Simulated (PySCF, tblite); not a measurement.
# C4H8B2SSi: geometry, infrared bands and NMR shifts

Aim: predict the infrared bands and NMR shifts of C4H8B2SSi (`BB[SiH2]c1cccs1`).

Programs: tblite 0.8.0 and PySCF 2.14.0, with density-fitted response routines of our own. Each step states its level of theory. These are calculated values for one molecule in the gas phase, unless marked as measured. Atoms are numbered from 0 throughout.

### Step 1. The starting structure

16 atoms, charge 0, multiplicity 1; geometry from: force field or distance geometry start.

Bonds of the start (Å): B0–B1 1.65, B1–Si2 1.96, Si2–C3 1.81, C3–C4 1.35, C4–C5 1.33, C5–C6 1.36, C6–S7 1.79, S7–C3 1.90, B0–H8 1.19, B0–H9 1.20, B1–H10 1.18, Si2–H11 1.47, Si2–H12 1.47, C4–H13 1.13, C5–H14 1.12, C6–H15 1.07.

### Step 2. Relaxing the molecule with GFN2-xTB

What the job is given:

```
{"job": {"kind": "relax", "xc": "GFN2-xTB", "basis": "xTB"}, "charge": 0, "multiplicity": 1}
B     -2.540500     1.520100     0.688900
B     -2.531100    -0.127800     0.741400
Si    -1.102600    -1.224700    -0.023600
C      0.549500    -0.564600     0.323700
C      1.572800    -0.348800    -0.529200
C      2.729800     0.139100    -0.079300
C      2.872600     0.404700     1.248000
S      1.305700    -0.036200     1.986600
H     -1.831700     2.042400    -0.105800
H     -3.549000     2.104900     0.969700
H     -3.557300    -0.676100     0.962800
H     -1.334800    -2.604500     0.433700
H     -1.338300    -1.177500    -1.473600
H      1.429000    -0.575500    -1.628000
H      3.596600     0.346100    -0.762200
H      3.721600     0.787300     1.770300
```

The run is started by

```sh
> OMP_NUM_THREADS=1 python probes_run.py task.json out
```

One launch serves the whole session: the jobs run in the order shown.

The log of the run:

```text
step      E/eV     max force
  0    -542.95311    5.118
  1    -543.41671    2.261
  2    -543.54771    0.938
  3    -543.63777    0.675
  4    -543.68535    0.848
  5    -543.78915    0.607
  6    -543.82136    0.541
  7    -543.86014    0.439
  8    -543.88906    0.443
  9    -543.91037    0.333
 10    -543.92778    0.320
 11    -543.94231    0.329
 12    -543.95792    0.377
 13    -543.97931    0.400
 14    -544.00974    0.576
 15    -544.04934    0.651
 16    -544.09304    0.534
 17    -544.13782    0.460
 18    -544.16916    0.441
 19    -544.20709    0.658
 20    -544.24638    0.728
 21    -544.28649    0.600
 22    -544.31689    0.457
 23    -544.34365    0.358
 24    -544.35577    0.277
 25    -544.37307    0.240
 26    -544.38144    0.217
 27    -544.39118    0.275
 28    -544.40129    0.298
 29    -544.41160    0.259
 30    -544.41881    0.257
 31    -544.42575    0.259
 32    -544.43235    0.220
 33    -544.43724    0.200
 34    -544.44065    0.145
 35    -544.44297    0.109
 36    -544.44535    0.146
 37    -544.44831    0.160
 38    -544.45129    0.141
 39    -544.45380    0.134
 40    -544.45601    0.131
 41    -544.45802    0.137
 42    -544.45968    0.105
 43    -544.46076    0.071
 44    -544.46146    0.074
 45    -544.46213    0.071
 46    -544.46304    0.072
 47    -544.46406    0.074
 48    -544.46494    0.085
 49    -544.46563    0.072
 50    -544.46630    0.078
 51    -544.46715    0.078
 52    -544.46814    0.066
 53    -544.46897    0.065
 54    -544.46947    0.047
 55    -544.46971    0.041
 56    -544.46989    0.036
 57    -544.47009    0.038
 58    -544.47034    0.047
 59    -544.47063    0.046
 60    -544.47093    0.047
 61    -544.47124    0.043
 62    -544.47158    0.054
 63    -544.47198    0.061
 64    -544.47243    0.048
 65    -544.47290    0.056
 66    -544.47338    0.062
 67    -544.47388    0.074
 68    -544.47444    0.063
 69    -544.47501    0.054
 70    -544.47556    0.058
 71    -544.47609    0.054
 72    -544.47662    0.056
 73    -544.47712    0.045
 74    -544.47752    0.038
 75    -544.47788    0.046
 76    -544.47826    0.050
 77    -544.47865    0.040
 78    -544.47903    0.037
 79    -544.47935    0.042
 80    -544.47963    0.040
 81    -544.47995    0.042
 82    -544.48037    0.049
 83    -544.48088    0.055
 84    -544.48145    0.061
 85    -544.48202    0.059
 86    -544.48254    0.049
 87    -544.48301    0.046
 88    -544.48343    0.038
 89    -544.48373    0.037
 90    -544.48394    0.036
 91    -544.48408    0.025
 92    -544.48421    0.027
 93    -544.48434    0.027
 94    -544.48446    0.021
 95    -544.48454    0.013
 96    -544.48458    0.010
```

The steps of the relaxation: (not every step is listed)

```csv
step,energy from step 0 (eV),largest force (eV/Å)
0,0.0000,5.1184
1,-0.4636,2.2605
2,-0.5946,0.9384
3,-0.6847,0.6752
4,-0.7322,0.8476
5,-0.8360,0.6067
6,-0.8682,0.5410
7,-0.9070,0.4393
8,-0.9359,0.4428
16,-1.1399,0.5336
24,-1.4027,0.2769
32,-1.4792,0.2202
40,-1.5029,0.1306
48,-1.5118,0.0854
56,-1.5168,0.0364
64,-1.5193,0.0483
72,-1.5235,0.0559
80,-1.5265,0.0396
88,-1.5303,0.0381
91,-1.5310,0.0252
92,-1.5311,0.0275
93,-1.5312,0.0272
94,-1.5313,0.0209
95,-1.5314,0.0127
96,-1.5315,0.0097
```

Distances of close pairs at the start and the end, largest changes first:

```csv
bond,before (Å),after (Å),change (Å)
C3–S7,1.902,1.737,-0.165
C4–C5,1.334,1.412,+0.078
Si2–C3,1.813,1.885,+0.073
C6–S7,1.787,1.719,-0.069
C4–H13,1.131,1.076,-0.055
B0–B1,1.649,1.596,-0.053
C5–H14,1.123,1.076,-0.047
B0–H9,1.199,1.176,-0.024
```

The end geometry stands in the next job.

### Step 3. Harmonic vibrations with GFN2-xTB

What the job is given:

```
{"job": {"kind": "ir", "xc": "GFN2-xTB", "basis": "xTB"}, "charge": 0, "multiplicity": 1}
B     -2.334578     1.479511     0.627050
B     -2.651794    -0.074714     0.452695
Si    -1.182484    -1.313879    -0.003088
C      0.534658    -0.581362     0.259413
C      1.524615    -0.339473    -0.645717
C      2.676048     0.262773    -0.093394
C      2.554833     0.477253     1.240793
S      1.032201    -0.052273     1.837201
H     -2.342565     2.238348    -0.271229
H     -2.014163     1.959227     1.651402
H     -3.700236    -0.593135     0.549578
H     -1.176729    -2.572085     0.774434
H     -1.171780    -1.724181    -1.423016
H      1.427467    -0.593246    -1.686666
H      3.551852     0.523436    -0.661388
H      3.265055     0.912745     1.915485
```

The log of the run:

```text
mode    cm-1     km/mol
  1      15.3      0.17
  2      31.7      0.94
  3      62.1      0.07
  4     135.7      1.42
  5     160.6      0.09
  6     225.1      2.56
  7     285.1      6.49
  8     364.8     18.30
  9     390.2     13.86
 10     423.0      3.29
 11     453.8     21.64
 12     531.5      0.64
 13     595.7     15.07
 14     601.7      3.46
 15     643.8     20.40
 16     685.8    142.93
 17     724.6     36.72
 18     733.6     22.47
 19     740.3     10.96
 20     758.0    342.68
 21     785.2    227.94
 22     815.0      1.78
 23     845.0     13.49
 24     849.1      0.07
 25     871.4     51.26
 26     982.7     52.81
 27     994.0     11.66
 28    1075.2      0.18
 29    1096.1      7.36
 30    1163.0      5.11
 31    1184.7      7.11
 32    1325.9      2.06
 33    1445.5     17.82
 34    1543.3     19.96
 35    2132.8    406.59
 36    2147.0    240.41
 37    2586.6     88.38
 38    2596.5     89.21
 39    2614.3     92.57
 40    3115.2     19.77
 41    3125.1     37.99
 42    3159.3     13.63
```

The strongest bands and the atoms that carry them (share of the mass-weighted mode):

```csv
cm⁻¹,km/mol,atoms
686,142.9,"H11 29 %, H12 16 %, H10 15 %"
758,342.7,"H11 16 %, H10 15 %, H12 15 %, H9 12 %"
785,227.9,"H12 46 %, H11 43 %"
2133,406.6,"H11 72 %, H12 24 %"
2147,240.4,"H12 73 %, H11 25 %"
2587,88.4,"H8 64 %, H9 30 %"
2596,89.2,"H9 61 %, H8 28 %, B0 10 %"
2614,92.6,H10 90 %
```

### Step 4. NMR shieldings: PBE0/pcSseg-1

The job, as its differences from that of step 3:

```diff
@@ -1,2 +1,2 @@
-{"job": {"kind": "ir", "xc": "GFN2-xTB", "basis": "xTB"}, "charge": 0, "multiplicity": 1}
+{"job": {"kind": "nmr", "xc": "PBE0", "basis": "pcSseg-1"}, "charge": 0, "multiplicity": 1}
 B     -2.334578     1.479511     0.627050
```

Method: GIAO PBE0/pcSseg-1 NMR shielding, non-relativistic, gas phase.

The log of the run:

```text
coarse grid: 14728 points
cycle   1  E = -893.8792513796  dE =  1.028e+00  |g| = 3.626e-01  |ddm| = 3.891e+00
cycle   2  E = -893.8567926327  dE =  2.246e-02  |g| = 4.658e-01  |ddm| = 9.240e-01
cycle   3  E = -893.9154126304  dE = -5.862e-02  |g| = 9.293e-02  |ddm| = 6.193e-01
cycle   4  E = -893.9177884025  dE = -2.376e-03  |g| = 3.309e-02  |ddm| = 1.555e-01
cycle   5  E = -893.9180764185  dE = -2.880e-04  |g| = 1.078e-02  |ddm| = 4.382e-02
cycle   6  E = -893.9181049915  dE = -2.857e-05  |g| = 3.544e-03  |ddm| = 1.412e-02
cycle   7  E = -893.9181080347  dE = -3.043e-06  |g| = 1.150e-03  |ddm| = 4.626e-03
final grid: 133896 points
cycle   8  E = -893.9656067980  dE = -2.656e-05  |g| = 8.875e-03  |ddm| = 3.132e-02
cycle   9  E = -893.9655813336  dE =  2.546e-05  |g| = 1.308e-02  |ddm| = 2.310e-02
cycle  10  E = -893.9656274626  dE = -4.613e-05  |g| = 1.701e-03  |ddm| = 1.568e-02
cycle  11  E = -893.9656283117  dE = -8.491e-07  |g| = 4.273e-04  |ddm| = 2.276e-03
cycle  12  E = -893.9656283569  dE = -4.519e-08  |g| = 1.204e-04  |ddm| = 5.145e-04
cycle  13  E = -893.9656283607  dE = -3.857e-09  |g| = 4.873e-05  |ddm| = 2.018e-04
cycle  14  E = -893.9656283613  dE = -5.557e-10  |g| = 1.991e-05  |ddm| = 6.395e-05
converged SCF energy = -893.9656283613

GIAO shielding tensors (ppm)
atom      isotropic    diamagn.    paramagn.     s11        s22        s33       span
  0 B       -1.018     194.250    -195.268   -128.037     -2.361    127.343    255.380
  1 B      -28.563     203.906    -232.469   -174.010    -39.495    127.815    301.825
  2 Si     429.965     881.667    -451.702    396.576    420.421    472.900     76.324
  3 C       42.983     263.731    -220.747    -34.496     10.612    152.834    187.330
  4 C       46.688     250.714    -204.026    -38.583     38.882    139.766    178.348
  5 C       55.788     254.582    -198.794    -26.964     44.087    150.241    177.205
  6 C       44.819     263.206    -218.386    -47.007     39.733    141.732    188.739
  7 S      241.229    1058.297    -817.068     73.134    271.568    378.985    305.851
  8 H       21.966      28.960      -6.994      9.751     24.505     31.642     21.891
  9 H       21.893      28.795      -6.903      9.266     23.958     32.454     23.188
 10 H       18.891      29.402     -10.511      3.169     24.527     28.976     25.806
 11 H       26.509      28.725      -2.216     22.469     25.223     31.837      9.368
 12 H       26.556      29.408      -2.852     22.417     26.229     31.023      8.606
 13 H       24.302      32.661      -8.359     21.110     24.224     27.571      6.461
 14 H       24.515      30.435      -5.920     21.556     24.604     27.386      5.830
 15 H       24.184      30.983      -6.799     21.564     23.809     27.177      5.613
```

Wall time 61 s (1 thread of Arm Neoverse N1, shared host); peak memory 0.84 GiB.

Shifts follow as δ = σ(reference) − σ, with reference shieldings (ppm) from runs at the same level and on the same kind of geometry: 1H TMS 31.72, 13C TMS 186.9, 29Si TMS 349.2, 11B BF3·OEt2 100.1, 33S CS2 504. The references are single molecules in the gas phase. Atoms listed in one row are averaged.

```csv
atoms,environment,σ (ppm),δ (ppm),δ scaled to CDCl3
C3,substituted aromatic carbon next to the ring sulfur,43.0,143.9,134.2
C6,aromatic CH next to the ring sulfur,44.8,142.1,132.4
C4,aromatic CH,46.7,140.2,135.0
C5,aromatic CH,55.8,131.1,126.1
H10,"hydrogen on a boron bonded to B, Si",18.89,12.83,–
"H8, H9",hydrogen on a boron bonded to B,21.93,9.79,–
H15,hydrogen on an aromatic CH next to the ring sulfur,24.18,7.53,7.21
H13,hydrogen on an aromatic CH,24.30,7.42,7.10
H14,hydrogen on an aromatic CH,24.52,7.20,6.89
"H11, H12","hydrogen on a silicon bonded to C, B",26.53,5.18,–
B1,"boron bonded to B, Si, H",-28.6,128.6,–
B0,"boron bonded to B, 2 H",-1.0,101.1,–
Si2,"silicon bonded to C, B, 2 H",430.0,-80.8,–
S7,aromatic ring sulfur,241,263,–
```

The scaled column applies a straight-line fit of computed shieldings to shifts measured in CDCl3, with any fitted terms for Cl, Br or S neighbours (root-mean-square error 0.16 ppm for H, 1.9 ppm for C).

Charges from the same density, by scheme (e):

```csv
atoms,Mulliken,IAO,Hirshfeld,ESP fit
B0,-0.01,-0.09,0.06,0.11
B1,-0.33,-0.23,0.03,0.08
Si2,0.62,0.63,0.26,0.28
C3,-0.58,-0.43,-0.13,-0.17
C4,-0.04,-0.17,-0.07,-0.06
C5,-0.05,-0.19,-0.07,-0.26
C6,-0.27,-0.31,-0.08,-0.20
S7,0.25,0.33,0.10,0.03
```

Mayer bond orders: B0–B1 1.11, B1–Si2 0.91, Si2–C3 0.81, C3–C4 1.60, C4–C5 1.28, C5–C6 1.58, C6–S7 1.18, S7–C3 1.16.

Ring of atoms C3, C4, C5, C6, S7: NICS(0) -12.4, NICS(1) -11.6, NICS(1)zz -28.0 ppm (means of both faces).

### Step 5. Results

| quantity | value |
| --- | --- |
| strongest single infrared mode (GFN2-xTB) | 2133 cm⁻¹, 407 km/mol |
| zero-point energy (GFN2-xTB) | 64.4 kcal/mol |
| 13C shifts against TMS (PBE0/pcSseg-1) | 143.9, 142.1, 140.2, 131.1 ppm |
| 1H shifts against TMS (PBE0/pcSseg-1, means over atoms taken as alike) | 12.83, 9.79, 7.53, 7.42, 7.20, 5.18 ppm |
| 11B shifts against BF3·OEt2 (PBE0/pcSseg-1) | 128.6, 101.1 ppm |
| 29Si shifts against TMS (PBE0/pcSseg-1) | -80.8 ppm |
| 33S shifts against CS2 (PBE0/pcSseg-1) | 263 ppm |

What this shows: Relaxing lowered the energy by 1.531 eV in 96 steps; the close pair that moved most is C3–S7, from 1.902 to 1.737 Å. All 42 modes are real, so the xTB geometry is a minimum. The strongest single mode, at 2133 cm⁻¹, moves mainly H11. GFN2-xTB is a fitted tight-binding method: band positions and strengths are rough. Its intensities can rank the bands wrongly. NICS(1)zz of -28 ppm above the planar ring from C3 marks a diatropic (aromatic) ring current.
